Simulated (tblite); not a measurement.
# GFN1-xTB run of TaNHF3 (SMILES [NH]=[Ta]([F])([F])[F])

Aim: the energy difference between two shapes of TaNHF3 at GFN1-xTB, from 2 runs. The job is set up through a Python script.

Program for the calculation: tblite 0.8.0.

3 further runs of the same task are left out: 3 set aside as unsound or not needed.

## 1. The structure to begin with

The species is TaNHF3 (6 atoms), meant as a singlet with charge 0. As SMILES, `[NH]=[Ta]([F])([F])[F]`. Geometry: optimised at GFN1-xTB.

Bond lengths: Ta1–N2 1.778 Å, Ta1–F4 1.810 Å, Ta1–F5 1.810 Å, Ta1–F6 1.810 Å, N2–H3 1.013 Å. Angles: N2–Ta1–F4 106.3°, N2–Ta1–F5 106.3°, N2–Ta1–F6 106.3°, F4–Ta1–F5 112.5°, F4–Ta1–F6 112.5°, F5–Ta1–F6 112.5°, Ta1–N2–H3 180.0°.

## 2. The harmonic vibrations at GFN1-xTB

Contents of input.xyz:

```xyz
6

Ta    -0.007378    -0.003363    -0.507837
N      0.017850     0.008854     1.270089
H      0.032646     0.015515     2.282951
F      1.723152    -0.002304    -1.039593
F     -0.887591     1.495756    -1.013148
F     -0.878678    -1.514468    -0.992462
```

Contents of script.py:

```python
import json
import numpy as np
from tblite.interface import Calculator
from tblite.interface import symbols_to_numbers
from ase.data import atomic_masses

symbols = list(map(str, np.loadtxt("input.xyz", skiprows=2, usecols=0, dtype=str, ndmin=1)))
numbers = np.array(symbols_to_numbers(symbols))
positions = np.loadtxt("input.xyz", skiprows=2, usecols=(1, 2, 3), ndmin=2) / 0.52917721

tb = Calculator("GFN1-xTB", numbers, positions, charge=0, uhf=0)
tb.set("verbosity", 0)
tb.set("accuracy", 0.01)
res = tb.singlepoint()
h = 0.005  # bohr
n = positions.size
H, D = np.zeros((n, n)), np.zeros((n, 3))
for a in range(n):
    g, d = [], []
    for sign in (1, -1):
        x = positions.ravel().copy()
        x[a] += sign * h
        tb.update(x.reshape(-1, 3))
        y = tb.singlepoint()
        g.append(y.get('gradient').ravel())
        d.append(y.get('dipole'))
    H[a], D[a] = (g[0] - g[1]) / (2 * h), (d[0] - d[1]) / (2 * h)
mass = np.repeat(atomic_masses[numbers], 3)
H = (H + H.T) / 2 / np.sqrt(np.outer(mass, mass))
# project out translations and rotations
com = positions - atomic_masses[numbers] @ positions / atomic_masses[numbers].sum()
T = [np.tile(v, len(numbers)) for v in np.eye(3)] + [np.cross(com, v).ravel() for v in np.eye(3)]
U, sv, _ = np.linalg.svd((np.array(T) * np.sqrt(mass)).T)
Q = U[:, (sv > 1e-3 * sv.max()).sum():]
w, V = np.linalg.eigh(Q.T @ H @ Q)
freq = np.sign(w) * np.sqrt(np.abs(w)) * 5140.487
inten = (((Q @ V).T / np.sqrt(mass)) @ D) ** 2
inten = inten.sum(axis=1) * 974.88
print(f"E = {res.get('energy'):.8f} Eh, max gradient {np.abs(res.get('gradient')).max():.2e} Eh/bohr")
print("mode   frequency/cm^-1   IR/(km/mol)")
for i, (v, s) in enumerate(zip(freq, inten), 1):
    print(f"{i:4d} {v:14.2f} {s:14.3f}")
zpe = freq[freq > 0].sum() / 2 / 219474.63
print(f"imaginary modes: {(freq < -10).sum()}, zero-point energy {zpe:.6f} Eh = {zpe * 27.211386:.4f} eV")
out = {k: np.asarray(res.get(k)).tolist() for k in ("energy", "gradient", "charges", "dipole", "orbital-energies", "orbital-occupations")}
out.update(symbols=symbols, positions=(positions * 0.529177210903).tolist(), frequencies=freq.tolist(), intensities=inten.tolist(), zpe=zpe)
json.dump(out, open("results.json", "w"))
```

Started as:

```sh
$ python script.py
```

The program printed:

```text
E = -21.27560962 Eh, max gradient 1.13e-05 Eh/bohr
mode   frequency/cm^-1   IR/(km/mol)
   1         118.14         29.576
   2         118.19         29.535
   3         166.90         50.415
   4         194.62         25.646
   5         194.63         25.642
   6         480.58         40.487
   7         484.82        139.962
   8         484.86        139.987
   9         599.39        245.138
  10         599.46        245.135
  11         992.10         47.264
  12        3434.01          0.087
imaginary modes: 0, zero-point energy 0.017924 Eh = 0.4877 eV
```

It took 0.66 s on 1 thread of Intel Xeon at 2.50GHz (Skylake/Cascade Lake), shared host.

## 3. The distorted shape: energy and gradient at GFN1-xTB

Contents of geom.xyz:

```xyz
6
Ta(NH)F3
Ta    -0.008917    -0.003554    -0.591923
N      0.013813     0.010676     1.194907
H      0.035330     0.014770     2.355600
F      1.733423    -0.003694    -1.263143
F     -0.898547     1.507376    -1.236673
F     -0.889137    -1.528254    -1.215833
```

Contents of job.py:

```python
import json
import numpy as np
from tblite.interface import Calculator
from tblite.interface import symbols_to_numbers

symbols = list(map(str, np.loadtxt("geom.xyz", skiprows=2, usecols=0, dtype=str, ndmin=1)))
numbers = np.array(symbols_to_numbers(symbols))
positions = np.loadtxt("geom.xyz", skiprows=2, usecols=(1, 2, 3), ndmin=2) / 0.5291772

xtb = Calculator("GFN1-xTB", numbers, positions, charge=0, uhf=0)
xtb.set("verbosity", 0)
xtb.set("accuracy", 0.1)
xtb.add("spin-polarization", 1.0)
sp = xtb.singlepoint()

print(f"total energy: {sp.get('energy') * 27.211386:.8f} eV")
eps = np.atleast_2d(sp.get("orbital-energies")) * 27.211386
occ = np.atleast_2d(sp.get("orbital-occupations"))
filled = occ.sum(axis=0) if eps.shape[0] == 1 else occ[0]
homo = np.nonzero(filled > 0.5)[0].max()
print("  MO   occupation   energy/eV")
for i in range(max(0, homo - 4), min(eps.shape[1], homo + 5)):
    print(f"{i + 1:4d} {filled[i]:10.4f} {eps[0, i]:12.4f}")
mu = sp.get("dipole") * 2.541746
print(f"dipole: {np.linalg.norm(mu):.4f} D, components " + " ".join(f"{c:.4f}" for c in mu))
q = sp.get("charges")
g = sp.get("gradient")
print("atom     charge      dE/dx        dE/dy        dE/dz   (Eh/bohr)")
for i, s in enumerate(symbols):
    print(f"{s:<2}{i + 1:<3} {q[i]:9.4f} {g[i, 0]:12.7f} {g[i, 1]:12.7f} {g[i, 2]:12.7f}")
print(f"gradient norm {np.linalg.norm(g):.6f} Eh/bohr")
out = {k: np.asarray(sp.get(k)).tolist() for k in ("energy", "gradient", "charges", "dipole", "orbital-energies", "orbital-occupations")}
out.update(symbols=symbols, positions=(positions * 0.529177210903).tolist())
json.dump(out, open("results.json", "w"))
```

Started as:

```sh
$ python job.py
```

The program printed:

```text
total energy: -578.51300909 eV
  MO   occupation   energy/eV
  12     1.0000     -13.4580
  13     1.0000     -13.4009
  14     1.0000     -13.3857
  15     1.0000     -11.2545
  16     1.0000     -11.2542
  17     0.0000      -7.6522
  18     0.0000      -7.6469
  19     0.0000      -5.8408
  20     0.0000      -5.6621
dipole: 0.5915 D, components 0.0291 -0.0095 0.5907
atom     charge      dE/dx        dE/dy        dE/dz   (Eh/bohr)
Ta1      1.8737    0.0004225   -0.0000213    0.0135067
N 2     -0.6385   -0.0013985   -0.0000020   -0.0606864
H 3      0.2172    0.0014298    0.0001757    0.0717433
F 4     -0.4841    0.0123000   -0.0000272   -0.0083669
F 5     -0.4841   -0.0064175    0.0107848   -0.0081568
F 6     -0.4841   -0.0063363   -0.0109100   -0.0080398
gradient norm 0.098416 Eh/bohr
```

Run time: 0.45 s. Hardware: 1 thread of Intel Xeon at 2.50GHz (Skylake/Cascade Lake), shared host.

## 4. What came out

Level: GFN1-xTB.

| quantity | value |
| --- | --- |
| first shape: total energy | -21.27561 Eh |
| first shape: dipole moment | 0.67 D |
| first shape: HOMO energy | -11.09 eV |
| first shape: LUMO energy | -7.08 eV |
| first shape: HOMO–LUMO gap | 4.01 eV |
| first shape: largest force on an atom | 0.001 eV/Å |
| first shape: lowest harmonic wavenumber | 118 cm⁻¹ |
| first shape: highest harmonic wavenumber | 3434 cm⁻¹ |
| first shape: zero-point energy | 47.1 kJ/mol |
| distorted shape: total energy | -21.25996 Eh |
| distorted shape: dipole moment | 0.59 D |
| distorted shape: HOMO energy | -11.25 eV |
| distorted shape: LUMO energy | -7.65 eV |
| distorted shape: HOMO–LUMO gap | 3.60 eV |
| distorted shape: largest force on an atom | 3.690 eV/Å |
| energy change with the atoms displaced | 0.426 eV |

What this shows: With the atoms displaced the energy rises by 0.43 eV (9.8 kcal/mol). All 12 modes (first shape) are real, so the shape is a minimum at this level. Mulliken charges (distorted shape) run from -0.64 on N2 to +1.87 on Ta1.
